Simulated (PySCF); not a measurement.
# Cl₅FeHO (-3): ligand-field states, spin distribution, part 2 of 2

PySCF 2.14.0. Atoms count from 0. Earlier steps stand in the parts before.

### Step 5. Ligand-field states: state-averaged CASSCF (avg hs) in dichloromethane

Job settings and geometry (Å):

```
{"job": {"kind": "lf", "basis": {"metal": "x2c-TZVPall", "ligand": "x2c-SVPall"}, "nevpt": true, "tol": 5, "solvent": "dichloromethane", "avg": "hs"}, "charge": -3, "metal": "Fe", "open_shell": "d5"}
Fe     0.000000     0.000000     0.000000
O     -0.178095     0.020832     2.130124
H     -1.124716     0.077101     2.288070
Cl    -0.113512     0.019276    -2.614982
Cl     2.421395     0.005027     0.073431
Cl    -2.664634     0.012785     0.187680
Cl    -0.040755     2.546132    -0.012948
Cl    -0.033631    -2.529650    -0.018887
```

With the program's defaults for keys left out, this is: state-averaged CASSCF of the metal d shell, SC-NEVPT2 on the averaged canonical orbitals, state-interaction spin-orbit coupling.

What it wrote:

```text
basis functions 157, electrons 123, active (5e, 5o)
stage 1: DIIS on the effective Fock matrix, level shift 0.30
cycle   1  E = -3642.9229967344  dE = -3.643e+03  max|g| = 4.134e+00
cycle   2  E = -3649.4877593345  dE = -6.565e+00  max|g| = 1.671e+00
cycle   3  E = -3650.9728578737  dE = -1.485e+00  max|g| = 8.063e-01
cycle   4  E = -3650.4314895285  dE =  5.414e-01  max|g| = 5.026e-01
cycle   5  E = -3650.2281055067  dE =  2.034e-01  max|g| = 8.639e-01
cycle   6  E = -3648.5724920766  dE =  1.656e+00  max|g| = 1.216e+00
cycle   7  E = -3645.8168938185  dE =  2.756e+00  max|g| = 1.889e+00
cycle   8  E = -3644.7454332909  dE =  1.071e+00  max|g| = 2.351e+00
cycle   9  E = -3644.7526431589  dE = -7.210e-03  max|g| = 2.276e+00
cycle  10  E = -3644.8731189107  dE = -1.205e-01  max|g| = 2.255e+00
cycle  11  E = -3645.0022399079  dE = -1.291e-01  max|g| = 2.161e+00
...
cycle  99  E = -3651.0837008151  dE = -9.798e-09  max|g| = 6.316e-05
cycle 100  E = -3651.0837008233  dE = -8.166e-09  max|g| = 4.288e-05
cycle 101  E = -3651.0837008265  dE = -3.236e-09  max|g| = 1.541e-05
cycle 102  E = -3651.0837008272  dE = -7.185e-10  max|g| = 1.548e-05
cycle 103  E = -3651.0837008276  dE = -3.820e-10  max|g| = 1.537e-05
cycle 104  E = -3651.0837008285  dE = -8.699e-10  max|g| = 1.486e-05
cycle 105  E = -3651.0837008303  dE = -1.788e-09  max|g| = 1.748e-05
cycle 106  E = -3651.0837008336  dE = -3.387e-09  max|g| = 2.533e-05
cycle 107  E = -3651.0837008379  dE = -4.276e-09  max|g| = 2.784e-05
cycle 108  E = -3651.0837008408  dE = -2.838e-09  max|g| = 1.690e-05
cycle 109  E = -3651.0837008416  dE = -7.944e-10  max|g| = 7.687e-06
converged average energy = -3651.0837008416

 mult deg   label        CASSCF/cm-1   NEVPT2/cm-1
   2   1   2T2g                0.0           0.0
   2   1   2T2g             3106.8      110562.2
   2   1   2Eg             32417.2      130587.8
   2   1   2A2g            45271.9      188747.1
   2   1   2T2g            37559.8      339787.3
   2   1   2Eg             34874.8      343502.7
   2   1   2Eg            -13264.6      352486.6
   2   1   2Eg             -5461.5      361807.9
   4   1   4T2g           -59808.2      366994.5
   4   1   4T1g           -69567.7      372312.4
   2   1   2T2g           -54362.4      375679.8
   2   1   2T2g           -53900.4      377396.6
   2   1   2T1g           -52920.5      377749.9
   2   1   2T1g           -34295.0      383187.7
   2   1   2T2g           -49174.3      388663.0
   2   1   2A2g           -51535.5      390070.9
   2   1   2T1g           -35860.8      390789.9
   2   1   2T2g           -31469.2      392995.1
   2   1   2Eg            -44980.7      395935.8
   4   1   4T1g           -56571.7      396419.3
   2   1   2A1g           -29559.8      396506.7
   2   1   2T2g           -34993.9      397113.6
   2   1   2T2g           -46502.8      398102.7
   2   1   2Eg             39837.8      398375.9
   4   1   4T2g           -57680.0      398826.7
   2   1   2T2g           -45763.7      399125.1
   2   1   2T2g           -32580.9      402265.2
   4   1   4T2g            19806.5      403545.5
   2   1   2T1g           -36547.8      403687.6
   2   1   2T2g            38504.5      403713.8
   4   1   4T2g            18845.6      406795.9
   6   1   6A1g          -165365.2      407631.7
   4   1   4Eg           -164630.7      408317.7
   4   1   4T1g            16962.2      415962.6
   2   1   2Eg            -39465.3      417950.4
   2   1   2T2g            45599.0      420810.0
   2   1   2T1g            40698.8      423555.8
   4   1   4T1g          -142961.3      425825.6
   4   1   4T1g          -142787.0      425982.6
   2   1   2T2g          -142655.2      426067.3
   2   1   2T2g          -142259.9      426448.2
   4   1   4T1g            30940.5      427581.1
   4   1   4Eg           -140938.9      429426.9
   2   1   2Eg             67749.8      429568.4
   2   1   2Eg           -140532.2      429778.0
   4   1   4A1g          -140056.3      430365.4
   2   1   2Eg           -139623.8      430776.5
   2   1   2T2g          -136682.5      431076.3
   2   1   2T2g            43845.2      431338.2
   4   1   4T2g          -137951.1      431435.0
   4   1   4T2g          -137718.3      431874.4
   2   1   2T1g          -137431.4      431937.9
   2   1   2T1g          -137334.7      432221.9
   2   1   2Eg             76188.5      432472.1
   4   1   4T2g          -136015.8      433645.2
   2   1   2T2g          -135468.1      434194.1
   4   1   4Eg           -133310.9      434544.8
   2   1   2Eg           -132879.2      434929.4
   2   1   2T1g          -134030.0      434979.9
   2   1   2T2g            42474.8      434995.9

spin-orbit levels / cm-1
      0.00  x2  2T2g 1.00
 110562.50  x2  2T2g 1.00
 130587.42  x2  2Eg 1.00
 188745.49  x2  2A2g 1.00
 339780.42  x2  2T2g 1.00
 343505.18  x2  2Eg 1.00
 352471.11  x2  2Eg 1.00
 361794.96  x2  2Eg 1.00
 366980.60  x2  4T2g 1.00
 366989.20  x2  4T2g 1.00
 372273.77  x2  4T1g 0.99
 372299.17  x2  4T1g 1.00
 375678.63  x2  2T2g 0.99
 377389.58  x2  2T2g 0.97
 377756.90  x2  2T1g 0.97
 383176.60  x2  2T1g 1.00
 388636.56  x2  2T2g 0.99
 390024.73  x2  2A2g 0.97
 390769.17  x2  2T1g 0.97
 393014.82  x2  2T2g 0.99
 395816.16  x2  2Eg 0.81 4T1g 0.16
 396382.68  x2  2A1g 0.47 4T1g 0.41 2Eg 0.11
 396412.49  x2  4T1g 0.90 2A1g 0.07
 396614.64  x2  4T1g 0.49 2A1g 0.42 2Eg 0.05
 397111.38  x2  2T2g 0.94
 398078.22  x2  2T2g 0.92 4T2g 0.05
 398348.21  x2  2Eg 1.00
 398848.16  x2  4T2g 0.91 2T2g 0.06
 398943.56  x2  4T2g 0.88 2T2g 0.05 2T2g 0.04
 399218.00  x2  2T2g 0.87 4T2g 0.10
```

Run time: 43 s. Hardware: 1 thread of Intel Xeon 6975P-C, shared host; peak memory 0.51 GiB.

Warnings kept with the result: an active orbital is not mainly the metal shell.

An active orbital is only 2 % metal, under the run's own bar for a metal shell, so levels, ζ, ground spin and magnetism of this run may not be those of the metal's shell and are not read here.

### Step 6. Ligand-field states: state-averaged CASSCF (nevpt False) in dichloromethane

Job settings and geometry (Å):

```
{"job": {"kind": "lf", "basis": {"metal": "x2c-TZVPall", "ligand": "x2c-SVPall"}, "nevpt": false, "tol": 5, "solvent": "dichloromethane"}, "charge": -3, "metal": "Fe", "open_shell": "d5"}
Fe     0.000000     0.000000     0.000000
O     -0.178095     0.020832     2.130124
H     -1.124716     0.077101     2.288070
Cl    -0.113512     0.019276    -2.614982
Cl     2.421395     0.005027     0.073431
Cl    -2.664634     0.012785     0.187680
Cl    -0.040755     2.546132    -0.012948
Cl    -0.033631    -2.529650    -0.018887
```

With the program's defaults for keys left out, this is: state-averaged CASSCF of the metal d shell, state-interaction spin-orbit coupling.

What it wrote:

```text
basis functions 157, electrons 123, active (5e, 5o)
stage 1: DIIS on the effective Fock matrix, level shift 0.30
cycle   1  E = -3642.8140169493  dE = -3.643e+03  max|g| = 4.134e+00
cycle   2  E = -3649.1019162573  dE = -6.288e+00  max|g| = 1.683e+00
cycle   3  E = -3650.6322005924  dE = -1.530e+00  max|g| = 9.644e-01
cycle   4  E = -3649.3449227003  dE =  1.287e+00  max|g| = 9.054e-01
cycle   5  E = -3648.6303564350  dE =  7.146e-01  max|g| = 1.421e+00
cycle   6  E = -3647.7275363820  dE =  9.028e-01  max|g| = 1.675e+00
cycle   7  E = -3646.8378990336  dE =  8.896e-01  max|g| = 1.938e+00
cycle   8  E = -3646.0998025873  dE =  7.381e-01  max|g| = 2.117e+00
cycle   9  E = -3645.4729410541  dE =  6.269e-01  max|g| = 2.267e+00
cycle  10  E = -3645.0610670638  dE =  4.119e-01  max|g| = 2.361e+00
cycle  11  E = -3645.1030949507  dE = -4.203e-02  max|g| = 2.336e+00
cycle  12  E = -3645.2743616375  dE = -1.713e-01  max|g| = 2.173e+00
cycle  13  E = -3645.9338354084  dE = -6.595e-01  max|g| = 1.999e+00
cycle  14  E = -3646.7031658757  dE = -7.693e-01  max|g| = 1.505e+00
cycle  15  E = -3649.2004966889  dE = -2.497e+00  max|g| = 7.424e-01
stage 2: quasi-Newton rotations from the point of smallest gradient
cycle  17  E = -3649.7806064543  dE = -5.801e-01  max|g| = 7.387e-01
cycle  18  E = -3650.0992833196  dE = -3.187e-01  max|g| = 5.054e-01
cycle  20  E = -3650.3239825946  dE = -2.247e-01  max|g| = 3.277e-01
cycle  21  E = -3650.4712816627  dE = -1.473e-01  max|g| = 2.241e-01
cycle  23  E = -3650.6809655558  dE = -2.097e-01  max|g| = 6.399e-02
cycle  24  E = -3650.7626356718  dE = -8.167e-02  max|g| = 7.417e-02
cycle  25  E = -3650.8144256181  dE = -5.179e-02  max|g| = 8.407e-02
cycle  27  E = -3650.8487191867  dE = -3.429e-02  max|g| = 9.357e-02
cycle  28  E = -3650.8561761325  dE = -7.457e-03  max|g| = 7.741e-02
cycle  29  E = -3650.8606597955  dE = -4.484e-03  max|g| = 9.843e-03
cycle  30  E = -3650.8609101394  dE = -2.503e-04  max|g| = 4.502e-03
cycle  31  E = -3650.8609676802  dE = -5.754e-05  max|g| = 4.967e-04
cycle  32  E = -3650.8609710028  dE = -3.323e-06  max|g| = 1.677e-04
cycle  33  E = -3650.8609713831  dE = -3.803e-07  max|g| = 7.612e-05
cycle  34  E = -3650.8609714221  dE = -3.898e-08  max|g| = 1.749e-05
cycle  35  E = -3650.8609714262  dE = -4.125e-09  max|g| = 7.189e-06
converged average energy = -3650.8609714262

 mult deg   label        CASSCF/cm-1   NEVPT2/cm-1
   6   1   6A1g                0.0
   4   1   4T1g            27978.0
   4   1   4T1g            28152.6
   4   1   4T1g            28773.0
   4   1   4T2g            31427.1
   4   1   4A1g            32114.7
   4   1   4T2g            32344.5
   4   1   4Eg             32479.9
   4   1   4Eg             32505.0
   4   1   4T2g            32539.1
   4   1   4T2g            39481.0
   2   1   2T2g            39877.6
   4   1   4T2g            39892.8
   2   1   2T2g            40117.2
   4   1   4T2g            40203.5
   4   1   4Eg             40299.3
   4   1   4Eg             40404.0
   2   1   2T2g            40421.9
   4   1   4T1g            41944.0
   4   1   4T1g            42583.2
   2   1   2T1g            42865.8
   4   1   4T1g            42927.5
   2   1   2T1g            43041.1
   2   1   2T1g            43394.3
   2   1   2A2g            43605.8
   2   1   2T2g            44693.4
   2   1   2T2g            44829.7
   2   1   2T2g            45257.4
   2   1   2A1g            45846.3
   2   1   2Eg             46113.9
   2   1   2Eg             46294.4
   2   1   2T2g            49428.5
   2   1   2T2g            49471.1
   2   1   2T2g            49910.9
   2   1   2Eg             51159.2
   2   1   2Eg             51522.7
   2   1   2T1g            51908.7
   4   1   4A2g            52765.3
   2   1   2T1g            52872.6
   2   1   2T1g            53094.8
   2   1   2T2g            54135.5
   2   1   2T2g            55126.1
   2   1   2T2g            55399.3
   2   1   2T1g            56035.8
   2   1   2Eg             56552.6
   4   1   4T2g            56674.1
   4   1   4T1g            56960.2
   4   1   4T1g            56991.2
   2   1   2A2g            57083.4
   4   1   4T1g            57151.0
   2   1   2T1g            57168.2
   2   1   2T1g            57294.4
   4   1   4T2g            57512.9
   2   1   2Eg             57900.6
   2   1   2A1g            58449.1
   2   1   2T1g            58764.1
   4   1   4T2g            58854.8
   2   1   2T1g            59220.2
   2   1   2T1g            59274.6
   2   1   2T2g            60348.4

spin-orbit levels / cm-1
      0.00  x2  6A1g 1.00
      0.24  x2  6A1g 1.00
      0.36  x2  6A1g 1.00
  27931.09  x2  4T1g 0.84 4T1g 0.16
  27955.05  x2  4T1g 0.96 4T1g 0.04
  28140.20  x2  4T1g 0.96 4T1g 0.03
  28190.85  x2  4T1g 0.83 4T1g 0.16
  28755.14  x2  4T1g 0.99
  28772.20  x2  4T1g 0.99
  31403.92  x2  4T2g 0.98
  31412.90  x2  4T2g 0.98
  32109.29  x2  4A1g 0.99
  32112.20  x2  4A1g 0.99
  32325.32  x2  4T2g 0.92 4Eg 0.05
  32343.08  x2  4T2g 0.94
  32465.86  x2  4Eg 0.47 4Eg 0.28 4T2g 0.24
  32479.83  x2  4Eg 0.76 4Eg 0.18 4T2g 0.05
  32490.84  x2  4Eg 0.57 4Eg 0.30 4T2g 0.11
  32509.62  x2  4Eg 0.78 4Eg 0.11 4T2g 0.06
  32553.99  x2  4T2g 0.88 4Eg 0.06 4Eg 0.04
  32578.03  x2  4T2g 0.61 4Eg 0.31 4T2g 0.05
  39292.05  x2  4T2g 0.78 4T2g 0.17
  39405.87  x2  4T2g 0.90 4T2g 0.05 4T2g 0.03
  39635.93  x2  2T2g 0.59 2T2g 0.24 2T2g 0.10
  39835.32  x2  4T2g 0.86
  39927.14  x2  4T2g 0.63 4T2g 0.14 4T2g 0.11
  40073.91  x2  4T2g 0.59 4Eg 0.22 2T2g 0.06
  40176.05  x2  4T2g 0.52 4Eg 0.15 4T2g 0.11
  40236.31  x2  4Eg 0.66 4T2g 0.20 4T1g 0.05
  40284.38  x2  2T2g 0.35 2T2g 0.22 4T2g 0.12
```

It took 15 s on 1 thread of Intel Xeon 6975P-C, shared host; peak memory 0.52 GiB.

Key values:

```
             quantity     value
spin-orbit constant ζ  426 cm⁻¹
```

Powder susceptibility:

```
T (K)  χT (cm³ K/mol)  μ(eff)
    2           4.383    5.92
   20           4.386    5.92
  100           4.386    5.92
  300           4.386    5.92
```

### Step 7. Ligand field across the series

From the CASSCF states (cm⁻¹; the spread is that of the fitted one-electron ligand-field levels):

```
step      setting  ground state   next state  orbital spread  Racah B    ζ  μ(eff), 300 K
   2     as given            6S  4G at 27978            8995     1138  426           5.92
   6  nevpt False            6S  4G at 27978            8995     1138  426           5.92
```

### Step 8. Summary of results

What follows sums up all 2 parts.

| quantity | value |
| --- | --- |
| spin-orbit constant ζ (step 2, state-averaged CASSCF in dichloromethane) | 426 cm⁻¹ |
| ground multiplicity, μ(eff) at 300 K (step 2, 6 donors at 2.14 to 2.67 Å) | 6, 5.92 μB |
| ground multiplicity, μ(eff) at 300 K (step 6, 6 donors at 2.14 to 2.67 Å) | 6, 5.92 μB |
| runs | 2 failed, 0 ended on unsound input |

In words: In step 2, χT goes from 4.36 at 2 K to 4.38 cm³ K/mol at 300 K: nearly flat, so one level governs the whole range. Step 5 is set aside: its active space failed the test for the metal's shell. The geometry comes from tight binding, which is rough for metal atoms, and these values hang on it.
